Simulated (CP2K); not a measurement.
# C2F6S (bis(trifluoromethyl) sulfide), step by step, part 2 of 3

CP2K 2026.2.

## Step 3: A structure relaxation at GFN2-xTB (run 2)

The input, molecule.pdb:

```
HETATM    1 F    MOL A   1      -0.762  -1.074  -2.083  1.00  0.00           F
HETATM    2 C    MOL A   1      -0.433   0.192  -2.293  1.00  0.00           C
HETATM    3 F    MOL A   1      -1.508   0.828  -2.732  1.00  0.00           F
HETATM    4 F    MOL A   1       0.494   0.236  -3.234  1.00  0.00           F
HETATM    5 S    MOL A   1       0.256   0.984  -0.768  1.00  0.00           S
HETATM    6 C    MOL A   1      -1.177   0.665   0.359  1.00  0.00           C
HETATM    7 F    MOL A   1      -1.774  -0.485   0.082  1.00  0.00           F
HETATM    8 F    MOL A   1      -2.052   1.642   0.200  1.00  0.00           F
HETATM    9 F    MOL A   1      -0.805   0.638   1.630  1.00  0.00           F
END
```

The input, calc.inp:

```
&GLOBAL
   PROJECT calc
   RUN_TYPE GEO_OPT
   PRINT_LEVEL LOW
&END GLOBAL

&FORCE_EVAL
   METHOD QS
   &DFT
      ! Quickstep
      &QS
         METHOD XTB
         EPS_DEFAULT 1.0E-10
         &XTB
            GFN_TYPE TBLITE
            &TBLITE
               METHOD GFN2
            &END TBLITE
            CHECK_ATOMIC_CHARGES F
         &END XTB
      &END QS
      ! no periodic images
      &POISSON
         PERIODIC NONE
         POISSON_SOLVER ANALYTIC
      &END POISSON
      ! self-consistent field
      &SCF
         SCF_GUESS ATOMIC
         EPS_SCF 1.0E-06
         MAX_SCF 150
         ADDED_MOS 4
         &DIAGONALIZATION
            ALGORITHM STANDARD
         &END DIAGONALIZATION
         &MIXING
            METHOD DIRECT_P_MIXING
            ALPHA 0.4
         &END MIXING
         &SMEAR ON
            METHOD FERMI_DIRAC
            ELECTRONIC_TEMPERATURE [K] 300
         &END SMEAR
      &END SCF
      &PRINT
         &MOMENTS
            PERIODIC F
            REFERENCE COM
            MAX_MOMENT 1
         &END MOMENTS
         &MULLIKEN OFF
         &END MULLIKEN
         &HIRSHFELD OFF
         &END HIRSHFELD
      &END PRINT
   &END DFT
   &SUBSYS
      &CELL
         ABC 14.5 14.7 16.9
         PERIODIC NONE
      &END CELL
      &TOPOLOGY
         COORD_FILE_NAME molecule.pdb
         COORD_FILE_FORMAT PDB
         CONN_FILE_FORMAT OFF
         &CENTER_COORDINATES
         &END CENTER_COORDINATES
      &END TOPOLOGY
   &END SUBSYS
&END FORCE_EVAL

! ionic moves
&MOTION
   &GEO_OPT
      OPTIMIZER BFGS
      MAX_ITER 100
      MAX_FORCE 4.5E-04
      RMS_FORCE 3.0E-04
   &END GEO_OPT
   ! extra output
   &PRINT
      &TRAJECTORY
         &EACH
            GEO_OPT 1
         &END EACH
      &END TRAJECTORY
      &FORCES ON
         &EACH
            GEO_OPT 1
         &END EACH
      &END FORCES
      &RESTART OFF
      &END RESTART
      &RESTART_HISTORY OFF
      &END RESTART_HISTORY
   &END PRINT
&END MOTION
```

Run with:

```
OMP_NUM_THREADS=1 cp2k.psmp -i calc.inp > calc.out 2>&1
```

Log:

```text
CP2K| version string:                                       CP2K version 2026.2
 CP2K| Input file name                                                  calc.inp

 GLOBAL| Basis set file name                                           BASIS_SET
 GLOBAL| Potential file name                                           POTENTIAL
 GLOBAL| Coordinate file name                                       molecule.pdb
 GLOBAL| Method name                                                        CP2K
 GLOBAL| Project name                                                       calc
 GLOBAL| Run type                                                        GEO_OPT
 GLOBAL| FFT library                                                       FFTW3
 GLOBAL| Diagonalization library                                       ScaLAPACK
 GLOBAL| Global print level                                                  LOW
 GLOBAL| Total number of message passing processes                             1
 GLOBAL| Number of threads for this process                                    1
 GLOBAL| CPU model name                                                  UNKNOWN

                  #####   #####        #     #   #     #       #
                 #     # #     #      #    ##### #     #   # #####  ####
                 #     # #           #       #   ###   #       #   #    #
                 #     #  #####     #        #   #  #  #   #   #   ######
                 #   # #       #   #         #   #   # #   #   #   #
                 #    #  #     #  #          #   #  #  # # #   #    #   #
                  #### #  #####  #           #   ###   ##  #   #     ###

                                   GFN2-xTB
                                 Version 0.0

 TOTAL NUMBERS AND MAXIMUM NUMBERS

  Total number of            - Atomic kinds:                                   3
                             - Atoms:                                          9
                             - Shell sets:                                    19
                             - Shells:                                        19
                             - Primitive Cartesian functions:                 75
                             - Cartesian basis functions:                     42
                             - Spherical basis functions:                     41

  Maximum angular momentum of the orbital basis functions:                     2

 SCF PARAMETERS         Density guess:                                    ATOMIC
                        --------------------------------------------------------
                        max_scf:                                             150
                        max_scf_history:                                       0
                        max_diis:                                              4
                        --------------------------------------------------------
                        eps_scf:                                        1.00E-06
                        eps_scf_history:                                0.00E+00
                        eps_diis:                                       1.00E-01
                        eps_eigval:                                     1.00E-05
                        --------------------------------------------------------
                        level_shift [a.u.]:                             0.000000
                        added MOs                                        13    0
                        --------------------------------------------------------
                        Mixing method:                           DIRECT_P_MIXING
                        --------------------------------------------------------
                        Smear method:                                FERMI_DIRAC
                        Electronic temperature [K]:                        300.0
                        Electronic temperature [a.u.]:                  9.50E-04
                        Accuracy threshold:                             1.00E-10
                        --------------------------------------------------------
                        No outer SCF

 BFGS| Use rational function optimization for step estimation:                NO
 BFGS| Use model Hessian for initial guess:                                  YES
 BFGS| Restart Hessian:                                                       NO
 BFGS| Trust radius:                                                       0.472

 *******************************************************************************
 ***                     STARTING GEOMETRY OPTIMIZATION                      ***
 ***                                   BFGS                                  ***
 *******************************************************************************

 Extrapolation method: initial_guess

 Number of electrons:                                                         56
 Number of occupied orbitals:                                                 28
 Number of molecular orbitals:                                                41

 Number of orbital functions:                                                 41
 Number of independent orbital functions:                                     41

 SCF WAVEFUNCTION OPTIMIZATION

[... 21 lines left out ...]
  Self-consistent dispersion energy:                           -0.00640383922717
[... 12 lines left out ...]
 TB_DIPOLE| Derivative [a.u.]       0.00000000       0.00000000       0.00000000
[... 47 lines left out ...]
  Fermi energy:                                                -0.34938788630376
[... 26 lines left out ...]
 OPT| Maximum step size is converged                                          NO
[... 45 lines left out ...]
  Repulsive potential energy:                                   0.08506097755950
[... 12 lines left out ...]
 TB_DIPOLE| Moment [a.u.]           0.38518961       0.18407184       0.07163195
[... 30 lines left out ...]
 OPT| Convergence limit for RMS gradient                            0.0003000000
[... 40 lines left out ...]
  Fermi energy:                                                -0.34788061247414
[... 26 lines left out ...]
 OPT| Maximum step size is converged                                          NO
[... 44 lines left out ...]
  Repulsive potential energy:                                   0.08526734810052
[... 12 lines left out ...]
 TB_DIPOLE| Moment [a.u.]           0.39522448       0.16389991       0.07751678
[... 30 lines left out ...]
 OPT| Convergence limit for RMS gradient                            0.0003000000
[... 40 lines left out ...]
  Fermi energy:                                                -0.34609782668467
[... 26 lines left out ...]
 OPT| Maximum step size is converged                                          NO
[... 45 lines left out ...]
  Repulsive potential energy:                                   0.08466679204309
[... 12 lines left out ...]
 TB_DIPOLE| Moment [a.u.]           0.39474375       0.14862836       0.09302032
[... 30 lines left out ...]
 OPT| Convergence limit for RMS gradient                            0.0003000000
[... 40 lines left out ...]
  Fermi energy:                                                -0.34575487667595
[... 26 lines left out ...]
 OPT| Maximum step size is converged                                          NO
[... 45 lines left out ...]
  Repulsive potential energy:                                   0.08452460934782
[... 12 lines left out ...]
 TB_DIPOLE| Moment [a.u.]           0.38997452       0.13593418       0.09366478
[... 30 lines left out ...]
 OPT| Convergence limit for RMS gradient                            0.0003000000
[... 40 lines left out ...]
  Fermi energy:                                                -0.34662182215842
[... 26 lines left out ...]
 OPT| Maximum step size is converged                                          NO
[... 45 lines left out ...]
  Repulsive potential energy:                                   0.08505261327395
[... 12 lines left out ...]
 TB_DIPOLE| Moment [a.u.]           0.39977869       0.11249706       0.08532804
[... 30 lines left out ...]
 OPT| Convergence limit for RMS gradient                            0.0003000000
[... 40 lines left out ...]
  Fermi energy:                                                -0.34784546068738
[... 26 lines left out ...]
 OPT| Maximum step size is converged                                          NO
[... 44 lines left out ...]
  Repulsive potential energy:                                   0.08555865028271
[... 12 lines left out ...]
 TB_DIPOLE| Moment [a.u.]           0.41804105       0.10973434       0.09177889
[... 30 lines left out ...]
 OPT| Convergence limit for RMS gradient                            0.0003000000
[... 40 lines left out ...]
  Fermi energy:                                                -0.34768694599179
[... 26 lines left out ...]
 OPT| Maximum step size is converged                                          NO
[... 44 lines left out ...]
  Repulsive potential energy:                                   0.08536425590954
[... 12 lines left out ...]
 TB_DIPOLE| Moment [a.u.]           0.42088719       0.11847416       0.10036447
[... 30 lines left out ...]
 OPT| Convergence limit for RMS gradient                            0.0003000000
[... 38 lines left out ...]
  Fermi energy:                                                -0.34785937842757
[... 26 lines left out ...]
 OPT| Maximum step size is converged                                          NO
[... 43 lines left out ...]
  Repulsive potential energy:                                   0.08527066977471
[... 12 lines left out ...]
 TB_DIPOLE| Moment [a.u.]           0.42019802       0.12117482       0.10171568
[... 30 lines left out ...]
 OPT| Convergence limit for RMS gradient                            0.0003000000
[... 38 lines left out ...]
  Fermi energy:                                                -0.34803410944254

  Total energy:                                               -35.90310161057936
  Total energy (extrapolated to T->0):                        -35.90310161057936

 TB_DIPOLE| Dipole type                                             non-periodic
 TB_DIPOLE| Ref. Point [Bohr]      13.70842846      14.16149963      15.66726140
 TB_DIPOLE| Moment [a.u.]           0.42013594       0.12102609       0.10139055
 TB_DIPOLE| Moment [Debye]          1.06787895       0.30761762       0.25770905
 TB_DIPOLE| Derivative [a.u.]       0.00000000       0.00000000       0.00000000

 ENERGY| Total FORCE_EVAL ( QS ) energy [hartree]            -35.903101610579355

 OPT| **************************************************************************
 OPT| Step number                                                             17
 OPT| Optimization method                                                   BFGS
 OPT| Total energy [hartree]                                      -35.9031016106
 OPT| Effective energy change [hartree]                            -0.0000003889
 OPT| Predicted energy change [hartree]                            -0.0000002953
 OPT| Scaling factor                                                0.0000000000
 OPT| Step size                                                     0.0027520013
 OPT| Trust radius                                                  0.4724315332
 OPT| Decrease in energy                                                     YES
 OPT| Used time [s]                                                        0.039
 OPT|
 OPT| Maximum step size                                             0.0027520013
 OPT| Convergence limit for maximum step size                       0.0030000000
 OPT| Maximum step size is converged                                         YES
 OPT|
 OPT| RMS step size                                                 0.0009788917
 OPT| Convergence limit for RMS step size                           0.0015000000
 OPT| RMS step size is converged                                             YES
 OPT|
 OPT| Maximum gradient                                              0.0001256091
 OPT| Convergence limit for maximum gradient                        0.0004500000
 OPT| Maximum gradient is converged                                          YES
 OPT|
 OPT| RMS gradient                                                  0.0000565916
 OPT| Convergence limit for RMS gradient                            0.0003000000
 OPT| RMS gradient is converged                                              YES
 OPT| **************************************************************************
 OPT| Estimated peak process memory after this step [MiB]                    141

 *******************************************************************************
 ***                    GEOMETRY OPTIMIZATION COMPLETED                      ***
 *******************************************************************************

 write_final_structure: Optimization converged, writing XYZ file gladly:
  calc-FINAL-1_17.xyz

 write_final_structure: Optimization converged, writing CIF file gladly:
  calc-FINAL-1_17.cif

 write_final_structure: Done!

                    Reevaluating energy at the minimum

 Extrapolation method: ASPC

 Number of electrons:                                                         56
 Number of occupied orbitals:                                                 28
 Number of molecular orbitals:                                                41

 Number of orbital functions:                                                 41
 Number of independent orbital functions:                                     41

 SCF WAVEFUNCTION OPTIMIZATION

  Step     Update method      Time    Convergence         Total energy    Change
  ------------------------------------------------------------------------------
     1 TBLite/Diag 0.40E+00    0.0     0.00000052       -35.9031016106 -3.59E+01

  *** SCF run converged in     1 steps ***

  Core Hamiltonian energy:                                    -36.03839349193667
  Repulsive potential energy:                                   0.08522499704961
  Electrostatic energy:                                         0.05647356448934
  Self-consistent dispersion energy:                           -0.00640983702553
  Non-self consistent dispersion energy:                        0.00000315684401
  Correction for halogen bonding:                               0.00000000000000
  Electronic entropic energy:                                  -0.00000000000000
  Fermi energy:                                                -0.34803415733505

  Total energy:                                               -35.90310161057923
  Total energy (extrapolated to T->0):                        -35.90310161057923

 TB_DIPOLE| Dipole type                                             non-periodic
 TB_DIPOLE| Ref. Point [Bohr]      13.70842846      14.16149963      15.66726140
 TB_DIPOLE| Moment [a.u.]           0.42013442       0.12102451       0.10138868
 TB_DIPOLE| Moment [Debye]          1.06787509       0.30761360       0.25770429
 TB_DIPOLE| Derivative [a.u.]       0.00000000       0.00000000       0.00000000

 ENERGY| Total FORCE_EVAL ( QS ) energy [hartree]            -35.903101610579235

 MEMORY| Estimated peak process memory [MiB]                                 141

 -------------------------------------------------------------------------------
 -                                                                             -
 -                                T I M I N G                                  -
 -                                                                             -
 -------------------------------------------------------------------------------
 SUBROUTINE                       CALLS  ASD         SELF TIME        TOTAL TIME
                                MAXIMUM       AVERAGE  MAXIMUM  AVERAGE  MAXIMUM
 CP2K                                 1  1.0    0.004    0.004    0.827    0.827
 cp_geo_opt                           1  2.0    0.000    0.000    0.815    0.815
 geoopt_bfgs                          1  3.0    0.005    0.005    0.815    0.815
 cp_eval_at                          19  4.0    0.003    0.003    0.798    0.798
 qs_forces                           18  5.0    0.002    0.002    0.782    0.782
 qs_energies                         19  5.9    0.001    0.001    0.679    0.679
 scf_env_do_scf                      19  6.9    0.001    0.001    0.504    0.504
 scf_env_do_scf_inner_loop          158  8.0    0.065    0.065    0.502    0.502
 qs_scf_new_mos                     158  9.0    0.003    0.003    0.319    0.319
 cp_dbcsr_plus_fm_fm_t              195 10.8    0.003    0.003    0.185    0.185
 calculate_dm_sparse                177 10.0    0.002    0.002    0.170    0.170
 dbcsr_multiply_generic             275 12.0    0.010    0.010    0.164    0.164
 rebuild_ks_matrix                  176  9.7    0.000    0.000    0.124    0.124
 build_tblite_ks_matrix             176 10.7    0.116    0.116    0.123    0.123
 build_tblite_matrices               37  7.0    0.033    0.033    0.111    0.111
 -------------------------------------------------------------------------------

 -------------------------------------------------------------------------------
```

Wall time 1.2 s (1 thread of Arm Neoverse N1, shared host); peak memory 0.14 GiB.

Steps, from the record of the run:

| step | energy from the first frame kept (eV) | largest force (eV/Å) |
| --- | --- | --- |
| 1 | 0.0000 | 0.1690 |
| 2 | -0.0077 | 0.1050 |
| 3 | -0.0111 | 0.0761 |
| 4 | -0.0143 | 0.0695 |
| 5 | -0.0184 | 0.0899 |
| 6 | -0.0218 | 0.0981 |
| 7 | -0.0237 | 0.0949 |
| 8 | -0.0252 | 0.0730 |
| 9 | -0.0273 | 0.0815 |
| 10 | -0.0296 | 0.1399 |
| 11 | -0.0311 | 0.1199 |
| 12 | -0.0317 | 0.0968 |
| 13 | -0.0320 | 0.0397 |
| 14 | -0.0321 | 0.0202 |
| 15 | -0.0321 | 0.0150 |
| 16 | -0.0321 | 0.0116 |
| 17 | -0.0321 | 0.0088 |
| 18 | -0.0321 | 0.0088 |

After the run. Bond lengths: F1–C2 1.325 Å, C2–F3 1.324 Å, C2–F4 1.321 Å, C2–S5 1.851 Å, S5–C6 1.851 Å, C6–F7 1.325 Å, C6–F8 1.325 Å, C6–F9 1.321 Å. Some angles: F1–C2–F3 108.1°, F1–C2–F4 108.4°, F1–C2–S5 111.5°, F3–C2–F4 108.7°, F3–C2–S5 111.6°, F4–C2–S5 108.4°, C2–S5–C6 97.5°, S5–C6–F7 111.6°, S5–C6–F8 111.5°, S5–C6–F9 108.5°.

(Part 2 of 3 ends here.)
